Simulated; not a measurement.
# Pt2C3: a trial structure relaxed, part 2 of 2

Where does Pt2C3 go from the start given, corundum type (R-3c, No. 167)?

DFT PBE, scalar-relativistic, plane waves, PAW. Earlier steps stand in the parts before.

## Step 4: Relaxing cell and atoms

Input file input.yaml:

```yaml
crystal:
  lattice:
    - [2.6671625724, 1.5398870291, 4.6975523831]
    - [-2.6671625724, 1.5398870291, 4.6975523831]
    - [0.0, -3.0797740582, 4.6975523831]
  atoms:
    - { symbol: Pt, position: [0.3509658372, 0.3509658372, 0.3509658372] }
    - { symbol: Pt, position: [0.1490341628, 0.1490341628, 0.1490341628] }
    - { symbol: Pt, position: [0.6490341628, 0.6490341628, 0.6490341628] }
    - { symbol: Pt, position: [0.8509658372, 0.8509658372, 0.8509658372] }
    - { symbol: C, position: [0.5823235422, 0.9176764578, 0.25] }
    - { symbol: C, position: [0.25, 0.5823235422, 0.9176764578] }
    - { symbol: C, position: [0.9176764578, 0.25, 0.5823235422] }
    - { symbol: C, position: [0.4176764578, 0.0823235422, 0.75] }
    - { symbol: C, position: [0.75, 0.4176764578, 0.0823235422] }
    - { symbol: C, position: [0.0823235422, 0.75, 0.4176764578] }
basis:
  ecutwfc: 420
kpoints:
  mp_grid: { grid: [12, 12, 12] }
hamiltonian:
  xc: pbe
scf:
  occupations: { method: gaussian, width: 0.1 }
output:
  forces: true
  stress: true
  eigenvalues: true
relax:
  adjacent_minimum: "off"
  f_tol: 0.01
  max_steps: 80
  cell: { stress_tol: 0.05 }
```

Launch:

```sh
> dft run input.yaml --threads 1 --pin off --max-ram 2560MiB --backend cpu --events-out ev --progress --plain --runs-dir out
```

The log of the run:

```text
Warning: RAYON_NUM_THREADS=1 ignored (pool sized by the plan → 1); use --threads N
Engine: dft, aarch64-unknown-linux-gnu
Pseudopotentials: kind: paw
Pseudopotential: Pt, paw, valence charge 18, recommended cutoff 420 eV (normal), Pt.paw
Pseudopotential: C, paw, valence charge 4, recommended cutoff 420 eV (normal), C.paw
Functional definition: PBE
  parameter kappa = 0.804
  parameter beta = 0.06672455060314922
  exchange = pbe_x(kappa = kappa, mu = beta*pi^2/3)
  correlation = pbe_c(beta = beta)
Crystal: 10 atoms, lattice volume = 115.761 Å³
Basis set: ecut = 420 eV, 2265 PW (Γ), exchange–correlation on 80×80×80 points (8 copies of the dense FFT grid, shifted against one another)
Bands: 58, of which v1, the nominal top of the filled ones, is band 48 counted from 1 (47 counted from 0)
Symmetry: 12 space group operations
Space group: R-3c (ITA 167), of the structure as read, at distance tolerance 4.9e-5 Å
k-points: 189 of 1728
Non-local potential: Pt, projectors of the file, l = 0: 3, l = 1: 2, l = 2: 2, l = 3: 1
Non-local potential: C, projectors of the file, l = 0: 2, l = 1: 2, l = 2: 1
PAW form: soft (Blöchl's): semilocal exchange-correlation on the pseudo side does not see the compensation charge
PAW one-centre angular grid: Pt, 590 points (default); XC on 64 Gauss nodes
PAW one-centre angular grid: C, 110 points (default); XC on 64 Gauss nodes
Initial density: superposition of atomic densities (neutral atoms: chi_scale 0, normalization atom), corrected by the library's trained network
Initial wavefunctions: pseudopotential atomic-orbital guess
Functional: x = pbe(κ = 0.804, μ = 0.2195149727645171), c = pbe(β = 0.06672455060314922)
SCF iter   1: F=—  HF=-51583.022123 eV  |F-HF|=—  |Δ(HF+E_count)|=         —  Δρ=9.04e-3  dr2=8.99e-2  ethr=1.77e-3  ⟨swp⟩=5.3  Hψ=39345  notcnv=0  defer=17
preconditioner: auto → Kerker (q_TF=auto, 2.644 Å⁻¹)  [metal: Δε(μ)=0.006 eV  Ē_g=8.158 eV  σ=0.100 eV  W_gap=0.03  n_scr=32 (ndim 8)  ℏωp=27.6 eV  f_vac=0.001  D(μ)=5.18/eV (n_scr^D=52)]
SCF iter   2: F=—  HF=-51583.013204 eV  |F-HF|=—  |Δ(HF+E_count)|=   8.92e-3  Δρ=4.75e-3  dr2=2.48e-2  ethr=9.36e-5  ⟨swp⟩=1.0  Hψ=12664  notcnv=0  defer=17
SCF iter   3: F=—  HF=-51583.009369 eV  |F-HF|=—  |Δ(HF+E_count)|=   3.84e-3  Δρ=6.59e-4  dr2=4.19e-4  ethr=2.58e-5  ⟨swp⟩=2.0  Hψ=15572  notcnv=0  defer=17
SCF iter   4: F=—  HF=-51583.009366 eV  |F-HF|=—  |Δ(HF+E_count)|=   2.81e-6  Δρ=1.40e-4  dr2=2.32e-5  ethr=4.36e-7  ⟨swp⟩=2.3  Hψ=16524  notcnv=0  defer=17
SCF iter   5: F=—  HF=-51583.009375 eV  |F-HF|=—  |Δ(HF+E_count)|=   9.55e-6  Δρ=3.95e-5  dr2=1.61e-6  ethr=2.42e-8  ⟨swp⟩=2.1  Hψ=15238  notcnv=0  defer=17
SCF iter   6: F=—  HF=-51583.009377 eV  |F-HF|=—  |Δ(HF+E_count)|=   1.37e-6  Δρ=9.92e-6  dr2=1.40e-7  ethr=1.67e-9  ⟨swp⟩=2.0  Hψ=16410  notcnv=0  defer=17
SCF iter   7: F=-51583.009377 eV  HF=-51583.009377 eV  |F-HF|=1.60e-10  |Δ(HF+E_count)|=   8.45e-8  Δρ=3.07e-6  dr2=1.36e-8  ethr=1.04e-10  ⟨swp⟩=8.1  Hψ=39528  notcnv=0
SCF 1 converged in 7 iterations: F = -51583.009377 eV  dr2 = 1.36e-8
relax step   1: F+E_penalty+E_count = -51583.00937672 eV  Δ(F+E_penalty+E_count) = +0.000e0 eV  max|allowed force component| = 7.712e-3 eV/Å  Δτ_max = 0.0000 Å  P = +0.296 GPa  Ω = 115.761 Å³  (7 SCF iters, dr2 threshold 1.00e-7 eV, accepted)
Crystal: 10 atoms, lattice volume = 115.921 Å³
Initial density: handed on by an earlier stage of this run
Initial wavefunctions: those handed on with the density
iter 1 solved again at ethr=3.55e-7 eV; its pass at ethr=3.10e-3 eV (dr2=3.41e-4 eV) is discarded
SCF iter   1: F=—  HF=-51583.009279 eV  |F-HF|=—  |Δ(HF+E_count)|=         —  Δρ=4.77e-4  dr2=3.49e-4  ethr=3.55e-7  ⟨swp⟩=2.2  Hψ=45561  notcnv=0
preconditioner: auto → Kerker (q_TF=auto, 2.644 Å⁻¹)  [metal: Δε(μ)=0.007 eV  Ē_g=8.166 eV  σ=0.100 eV  W_gap=0.04  n_scr=32 (ndim 8)  ℏωp=27.6 eV  f_vac=0.000  D(μ)=5.37/eV (n_scr^D=58)]
SCF iter   2: F=—  HF=-51583.009249 eV  |F-HF|=—  |Δ(HF+E_count)|=   2.91e-5  Δρ=2.28e-4  dr2=7.81e-5  ethr=3.55e-7  ⟨swp⟩=1.0  Hψ=10962  notcnv=0
SCF iter   3: F=—  HF=-51583.009214 eV  |F-HF|=—  |Δ(HF+E_count)|=   3.52e-5  Δρ=3.91e-5  dr2=1.96e-6  ethr=8.13e-8  ⟨swp⟩=2.4  Hψ=15482  notcnv=0
iter 4 did not close the SCF: its close was put off for the readings that it lacked (scf_convergence_deferred on its scf_iter line)
SCF iter   4: F=-51583.009214 eV  HF=-51583.009214 eV  |F-HF|=3.21e-8  |Δ(HF+E_count)|=   4.45e-7  Δρ=7.78e-6  dr2=5.32e-8  ethr=2.04e-9  ⟨swp⟩=2.0  Hψ=16105  notcnv=0
iter 5 did not close the SCF: its close was put off for the readings that it lacked (scf_convergence_deferred on its scf_iter line)
SCF iter   5: F=-51583.009214 eV  HF=-51583.009214 eV  |F-HF|=1.51e-9  |Δ(HF+E_count)|=  9.97e-10  Δρ=1.51e-6  dr2=3.02e-9  ethr=5.54e-11  ⟨swp⟩=2.0  Hψ=16987  notcnv=0
SCF iter   6: F=-51583.009214 eV  HF=-51583.009214 eV  |F-HF|=2.91e-11  |Δ(HF+E_count)|=  5.09e-11  Δρ=2.75e-7  dr2=1.03e-10  ethr=3.15e-12  ⟨swp⟩=1.0  Hψ=28298  notcnv=0
SCF 2 converged in 6 iterations: F = -51583.009214 eV  dr2 = 1.03e-10
relax step   2: F+E_penalty+E_count = -51583.00921379 eV  Δ(F+E_penalty+E_count) = +1.629e-4 eV  max|allowed force component| = 1.088e-3 eV/Å  Δτ_max = 0.0009 Å  P = -0.041 GPa  Ω = 115.921 Å³  energy of the carried Pulay correction = -3.171e-4 eV  (6 SCF iters, dr2 threshold 2.55e-7 eV, accepted)
Initial wavefunctions: pseudopotential atomic-orbital guess (no wavefunctions were taken with the density)
iter 1 solved again at ethr=6.71e-8 eV; its pass at ethr=3.10e-3 eV (dr2=6.45e-5 eV) is discarded
SCF iter   1: F=—  HF=-51583.009520 eV  |F-HF|=—  |Δ(HF+E_count)|=         —  Δρ=2.28e-5  dr2=2.40e-8  ethr=6.71e-8  ⟨swp⟩=3.7  Hψ=66157  notcnv=0
preconditioner: auto → Kerker (q_TF=auto, 2.644 Å⁻¹)  [metal: Δε(μ)=0.006 eV  Ē_g=8.165 eV  σ=0.100 eV  W_gap=0.04  n_scr=32 (ndim 8)  ℏωp=27.6 eV  f_vac=0.000  D(μ)=5.37/eV (n_scr^D=58)]
SCF iter   2: F=—  HF=-51583.009527 eV  |F-HF|=—  |Δ(HF+E_count)|=   6.46e-6  Δρ=1.16e-5  dr2=4.84e-9  ethr=2.50e-11  ⟨swp⟩=3.0  Hψ=23678  notcnv=0
SCF iter   3: F=—  HF=-51583.009528 eV  |F-HF|=—  |Δ(HF+E_count)|=   8.83e-7  Δρ=1.24e-6  dr2=1.02e-10  ethr=5.05e-12  ⟨swp⟩=2.2  Hψ=17098  notcnv=0
iter 4 did not close the SCF: its close was put off for the readings that it lacked (scf_convergence_deferred on its scf_iter line)
SCF iter   4: F=-51583.009528 eV  HF=-51583.009528 eV  |F-HF|=7.28e-12  |Δ(HF+E_count)|=   9.19e-9  Δρ=9.42e-8  dr2=7.33e-12  ethr=1.00e-12  ⟨swp⟩=1.0  Hψ=10962  notcnv=0
iter 5 did not close the SCF: its close was put off for the readings that it lacked (scf_convergence_deferred on its scf_iter line)
SCF iter   5: F=-51583.009528 eV  HF=-51583.009528 eV  |F-HF|=7.28e-12  |Δ(HF+E_count)|=  7.28e-12  Δρ=2.04e-8  dr2=5.64e-13  ethr=1.00e-12  ⟨swp⟩=1.0  Hψ=10962  notcnv=0
iter 6 did not close the SCF: its close was put off for the readings that it lacked (scf_convergence_deferred on its scf_iter line)
SCF iter   6: F=-51583.009528 eV  HF=-51583.009528 eV  |F-HF|=7.28e-12  |Δ(HF+E_count)|=  7.28e-12  Δρ=6.11e-9  dr2=7.55e-14  ethr=1.00e-12  ⟨swp⟩=1.0  Hψ=10962  notcnv=0
iter 7 did not close the SCF: its close was put off for the readings that it lacked (scf_convergence_deferred on its scf_iter line)
SCF iter   7: F=-51583.009528 eV  HF=-51583.009528 eV  |F-HF|=0.00e0  |Δ(HF+E_count)|=  7.28e-12  Δρ=1.60e-9  dr2=2.98e-15  ethr=1.00e-12  ⟨swp⟩=1.0  Hψ=10962  notcnv=0
SCF iter   8: F=-51583.009528 eV  HF=-51583.009528 eV  |F-HF|=1.46e-11  |Δ(HF+E_count)|=  7.28e-12  Δρ=6.26e-10  dr2=9.00e-16  ethr=1.00e-12  ⟨swp⟩=1.0  Hψ=22680  notcnv=0
SCF 3 converged in 8 iterations: F = -51583.009528 eV  dr2 = 9.00e-16
relax step   3: F+E_penalty+E_count = -51583.00952761 eV  Δ(F+E_penalty+E_count) = -3.138e-4 eV  max|allowed force component| = 1.076e-3 eV/Å  Δτ_max = 0.0000 Å  P = -0.038 GPa  Ω = 115.921 Å³  stress off target by 4.19e-2 GPa  SCF on the basis re-selected at this cell (its energy is not comparable with the rows above)  (8 SCF iters)
basis re-selected at this cell: Δ(F+E_penalty+E_count) = -3.138e-4 eV, ΔP = +0.003 GPa vs the last step (what re-selecting the basis moved, of the pressure what is left beyond the Pulay correction that the steps carried, after the strain that the cell walked since its last selection, with what the two solves' SCF thresholds leave and, on support functions, any second-order correction that the steps lacked; it is no measure of the basis error at this ecutwfc). This SCF's stress stands 4.19e-2 GPa from its target on what of the cell is left free (relax.cell.stress_tol is 5.00e-2 GPa) and its largest allowed force component is 1.08e-3 eV/Å (relax.f_tol is 1.00e-2 eV/Å): within both
SCF converged after 8 iterations
Free energy (F): -51583.009528 eV
Harris-Foulkes:  -51583.009528 eV  (|F-HF|=1.46e-11)
Internal energy: -51582.982689 eV  (E = F + TS)
E sigma→0 (E₀):  -51582.996108 eV
Entropy (-TS):   -0.026839 eV (-2.684 meV/atom)
Fermi energy:    15.586145 eV
--- Per-component energies (eV) ---
  E_band       = -969.292828
  E_kinetic    = 3044.332885
  E_local      = -8606.858164  (includes V_loc(G=0)·N_el)
  E_nonlocal   = 949.630894
  E_hartree    = 3192.791863
  E_xc         = -1328.318933
  E_vxc        = -1559.376690  (∫ρ·V_xc dr)
  E_paw        = -38401.487082  (= ΣΔE_a)
  E_vpaw       = -1182.606329  (= ΣTr[D̂ρ^β])
  E_aug_tail   = 0.000849  (compensation charges beyond the density's cutoff)
  E_ewald      = -10433.075000
  E_smearing   = -0.026839  (= −TS)
  E_closure    = 0.000000  (closes the sum)
  Σ components = -51583.009528   (vs F -51583.009528, Δ=0.00e0)
--- Forces (eV/Å), atoms counted from 1 ---
  atom   1  Pt     0.00000000     0.00000000     0.00107608
  atom   2  Pt     0.00000000    -0.00000000    -0.00107608
  atom   3  Pt    -0.00000000    -0.00000000    -0.00107608
  atom   4  Pt     0.00000000     0.00000000     0.00107608
  atom   5  C      0.00072501    -0.00000000     0.00000000
  atom   6  C     -0.00036251     0.00062788    -0.00000000
  atom   7  C     -0.00036251    -0.00062788     0.00000000
  atom   8  C     -0.00072501     0.00000000    -0.00000000
  atom   9  C      0.00036251    -0.00062788     0.00000000
  atom  10  C      0.00036251     0.00062788     0.00000000
  max |Σ_I F_I| component: 7.40e-17 eV/Å
--- Stress (GPa, compression-positive) ---
       -0.036720       0.000000      -0.000000
        0.000000      -0.036720       0.000000
       -0.000000       0.000000      -0.041931
  P = ⅓ Tr σ = -0.0385 GPa (-0.385 kbar)
--- Band table (eV; the first three rows and the last of 189) ---
  k-point 0: bands = ["-84.3670", "-84.3641", "-84.3629", "-84.3602", "-38.5936", "-38.5936", "-38.5871", "-38.5871", "-38.5854", "-38.5742", "-38.5449", "-38.5449", "-38.5438", "-38.5438", "-38.4822", "-38.4795", "1.2296", "4.0132", "4.0132", "5.0037", "5.0037", "5.4971", "7.4698", "8.3906", "8.3906", "8.4233", "8.4233", "9.0063", "9.4729", "9.4729", "9.8102", "9.8102", "10.1216", "11.1776", "11.4764", "11.4764", "12.0790", "12.0790", "12.2231", "12.3572", "12.3572", "12.4494", "12.9536", "13.3754", "13.3933", "13.3933", "14.4977", "14.4977", "15.9408", "16.9159", "16.9159", "17.6440", "18.0428", "18.0428", "18.6313", "18.6313", "20.3047", "20.3047"]
  k-point 1: bands = ["-84.3670", "-84.3642", "-84.3628", "-84.3603", "-38.5940", "-38.5937", "-38.5874", "-38.5862", "-38.5845", "-38.5743", "-38.5451", "-38.5449", "-38.5446", "-38.5436", "-38.4822", "-38.4795", "1.2807", "4.0082", "4.0242", "4.9294", "4.9744", "5.4335", "7.5140", "8.4135", "8.4237", "8.4562", "8.4572", "8.9652", "9.4438", "9.4750", "9.7619", "9.8968", "10.1011", "11.2665", "11.3605", "11.4507", "11.7692", "12.0214", "12.0858", "12.3841", "12.4451", "12.7407", "12.9063", "13.3827", "13.4029", "13.6122", "14.5481", "14.5894", "15.9212", "16.8313", "16.8669", "17.5751", "18.0753", "18.1097", "18.6507", "18.6933", "20.2506", "20.2795"]
  k-point 2: bands = ["-84.3668", "-84.3643", "-84.3627", "-84.3604", "-38.5943", "-38.5939", "-38.5884", "-38.5836", "-38.5827", "-38.5747", "-38.5479", "-38.5456", "-38.5440", "-38.5430", "-38.4823", "-38.4797", "1.4320", "3.9942", "4.0579", "4.7220", "4.8910", "5.2639", "7.6270", "8.4806", "8.4945", "8.5417", "8.5647", "8.8904", "9.4018", "9.4575", "9.6420", "10.0370", "10.1198", "10.9897", "11.3405", "11.4849", "11.5006", "11.8858", "12.0560", "12.4724", "12.4737", "12.7909", "12.8502", "13.4164", "13.5158", "14.1360", "14.6957", "14.8290", "15.8717", "16.5783", "16.7365", "17.4128", "18.1759", "18.2894", "18.6959", "18.8537", "20.1108", "20.1985"]
  k-point 188: bands = ["-84.3658", "-84.3658", "-84.3613", "-84.3613", "-38.5917", "-38.5917", "-38.5917", "-38.5917", "-38.5759", "-38.5759", "-38.5430", "-38.5430", "-38.5430", "-38.5430", "-38.4848", "-38.4848", "2.6877", "2.6877", "4.4579", "4.4579", "4.4579", "4.4579", "8.7665", "8.7665", "8.9094", "8.9094", "8.9094", "8.9094", "9.1043", "9.1043", "9.1043", "9.1043", "10.5174", "10.5174", "11.9576", "11.9576", "11.9576", "11.9576", "12.4486", "12.4486", "12.4486", "12.4486", "12.7995", "12.7995", "13.8672", "13.8672", "15.8627", "15.8627", "15.8868", "15.8868", "15.8868", "15.8868", "18.9338", "18.9338", "18.9338", "18.9338", "20.1762", "20.1762"]
--- Relaxed structure (2 steps of the walk, 2 accepted, 1 SCFs on fresh bases) ---
  F+E_penalty+E_count = -51583.00952761 eV   max|allowed force component| = 1.076e-3 eV/Å   (the final SCF, on the basis selected at the relaxed cell)
  cell:  # Å, volume = 115.9211 Å³
    - [2.6686604474759084, 1.5407518277259227, 4.698781425366124]
    - [-2.6686604474759084, 1.5407518277259227, 4.698781425366124]
    - [0.0, -3.0815036554518453, 4.698781425366124]
  atoms:
    - { symbol: Pt, position: [0.35095984845569445, 0.35095984845569445, 0.35095984845569445] }
    - { symbol: Pt, position: [0.1490401515443055, 0.1490401515443055, 0.1490401515443055] }
    - { symbol: Pt, position: [0.6490401515443054, 0.6490401515443054, 0.6490401515443054] }
    - { symbol: Pt, position: [0.8509598484556942, 0.8509598484556942, 0.8509598484556942] }
    - { symbol: C, position: [0.5824843580445942, 0.9175156419554054, 0.24999999999999983] }
    - { symbol: C, position: [0.2499999999999999, 0.5824843580445942, 0.9175156419554054] }
    - { symbol: C, position: [0.9175156419554054, 0.24999999999999983, 0.5824843580445942] }
    - { symbol: C, position: [0.4175156419554055, 0.08248435804459431, 0.7499999999999999] }
    - { symbol: C, position: [0.7499999999999999, 0.41751564195540564, 0.08248435804459436] }
    - { symbol: C, position: [0.08248435804459436, 0.7499999999999998, 0.4175156419554056] }
```

Run time: 4.4 min. Hardware: 1 thread of Arm Neoverse V1, shared host; peak memory 1 GiB.

Step by step:

```
step  E - E(step 1) (eV/cell)  largest force component (eV/Å)  pressure (GPa)  volume (Å³)
   1                   0.0000                          0.0077            0.30       115.76
   2                   0.0002                          0.0011           -0.04       115.92
   3                  -0.0002                          0.0011           -0.04       115.92
```

Step 1 is the start. Step 3 repeats the geometry before it on a plane-wave basis chosen anew for that cell, so its energy need not be comparable with the rows above.

Lengths and angles in the start's conventional setting:

|  | before | after | change |
| --- | --- | --- | --- |
| a (Å) | 5.334 | 5.337 | +0.1 % |
| b (Å) | 5.334 | 5.337 | +0.1 % |
| c (Å) | 14.093 | 14.096 | 0.0 % |
| volume (Å³/atom) | 11.58 | 11.59 | +0.1 % |
| shortest distance (Å) | 2.007 | 2.008 | 0.0 % |
| space group (0.01 Å) | R-3c | R-3c | same |

The run keeps the 12 symmetry operations of the start, so it could not have lowered the symmetry.

## Step 5: Changing settings: mp_grid.grid [8, 8, 8], mp_grid.shift [0.5, 0.5, 0.5]

Input file input.yaml:

```yaml
crystal:
  lattice:
    - [2.6686604475, 1.5407518277, 4.6987814254]
    - [-2.6686604475, 1.5407518277, 4.6987814254]
    - [0.0, -3.0815036555, 4.6987814254]
  atoms:
    - { symbol: Pt, position: [0.3509598485, 0.3509598485, 0.3509598485] }
    - { symbol: Pt, position: [0.1490401515, 0.1490401515, 0.1490401515] }
    - { symbol: Pt, position: [0.6490401515, 0.6490401515, 0.6490401515] }
    - { symbol: Pt, position: [0.8509598485, 0.8509598485, 0.8509598485] }
    - { symbol: C, position: [0.582484358, 0.917515642, 0.25] }
    - { symbol: C, position: [0.25, 0.582484358, 0.917515642] }
    - { symbol: C, position: [0.917515642, 0.25, 0.582484358] }
    - { symbol: C, position: [0.417515642, 0.082484358, 0.75] }
    - { symbol: C, position: [0.75, 0.417515642, 0.082484358] }
    - { symbol: C, position: [0.082484358, 0.75, 0.417515642] }
basis:
  ecutwfc: 420
kpoints:
  mp_grid: { grid: [8, 8, 8], shift: [0.5, 0.5, 0.5] }
hamiltonian:
  xc: pbe
scf:
  occupations: { method: gaussian, width: 0.1 }
output:
  forces: true
  eigenvalues: true
  stress: true
```

Launch:

```sh
> dft run input.yaml --threads 1 --pin off --max-ram 2560MiB --backend cpu --events-out ev --progress --plain --runs-dir out
```

The log of the run, cut to the lines that bear on the results:

```text
Warning: RAYON_NUM_THREADS=1 ignored (pool sized by the plan → 1); use --threads N
[...]
[... 4 set-up lines as earlier in the session ...]
[...]
Crystal: 10 atoms, lattice volume = 115.921 Å³
Basis set: ecut = 420 eV, 2265 PW (Γ), exchange–correlation on 80×80×80 points (8 copies of the dense FFT grid, shifted against one another)
Bands: 58, of which v1, the nominal top of the filled ones, is band 48 counted from 1 (47 counted from 0)
[... 2 set-up lines as earlier in the session ...]
k-points: 60 of 512
[...]
SCF iter   1: F=—  HF=-51583.021223 eV  |F-HF|=—  |Δ(HF+E_count)|=         —  Δρ=9.02e-3  dr2=9.00e-2  ethr=1.77e-3  ⟨swp⟩=5.3  Hψ=12460  notcnv=0  defer=5
[...]
SCF converged after 7 iterations
Free energy (F): -51583.008601 eV
[...]
E sigma→0 (E₀):  -51582.994202 eV
Entropy (-TS):   -0.028798 eV (-2.880 meV/atom)
Fermi energy:    15.589419 eV
[...]
--- Forces (eV/Å), atoms counted from 1 ---
  atom   1  Pt     0.00000000    -0.00000000     0.00952717
  atom   2  Pt     0.00000000     0.00000000    -0.00952717
  atom   3  Pt    -0.00000000     0.00000000    -0.00952717
  atom   4  Pt    -0.00000000    -0.00000000     0.00952717
  atom   5  C     -0.00017072    -0.00000000     0.00000000
  atom   6  C      0.00008536    -0.00014785    -0.00000000
  atom   7  C      0.00008536     0.00014785     0.00000000
  atom   8  C      0.00017072     0.00000000    -0.00000000
[...]
--- Stress (GPa, compression-positive) ---
       -0.061287       0.000000      -0.000000
        0.000000      -0.061287      -0.000000
       -0.000000      -0.000000       0.003156
  P = ⅓ Tr σ = -0.0398 GPa (-0.398 kbar)
--- Band table (eV; the first three rows and the last of 60) ---
[...]
```

Run time: 23 s. Hardware: 1 thread of Arm Neoverse V1, shared host; peak memory 0.54 GiB.

```tsv
run	ending	energy change	pressure (GPa)	gap (eV)	force (eV/Å)	cycles	time
step 4	converged	0	0.0	0.00	0.00	-	4.4 min
variant	converged	+0.1 meV/atom	0.0	0.00	0.01	7	23 s
```

Changing the k-point mesh hardly moves the energy: +0.1 meV/atom.

## Step 6: Results

This closing draws on all 2 parts. Changes of volume or cell count from the first structure of part 1.

Formation energies count from the elements, computed with the same settings in runs not shown here.

| quantity | value |
| --- | --- |
| cell (conventional) | a = 5.337 Å, b = 5.337 Å, c = 14.096 Å, α = 90.00°, β = 90.00°, γ = 120.00° |
| space group | R-3c (No. 167) |
| volume | 11.59 Å³/atom |
| gap on the mesh | none (metal) |
| formation energy from the elements | +1.474 eV/atom |

The space group stayed R-3c, and from the first guess the volume went from 10.82 to 11.59 Å³/atom. The formation energy of +1.47 eV/atom is positive, so the elements lie lower than this structure; another structure of the compound can lie lower. Spin-orbit coupling is left out for Pt.
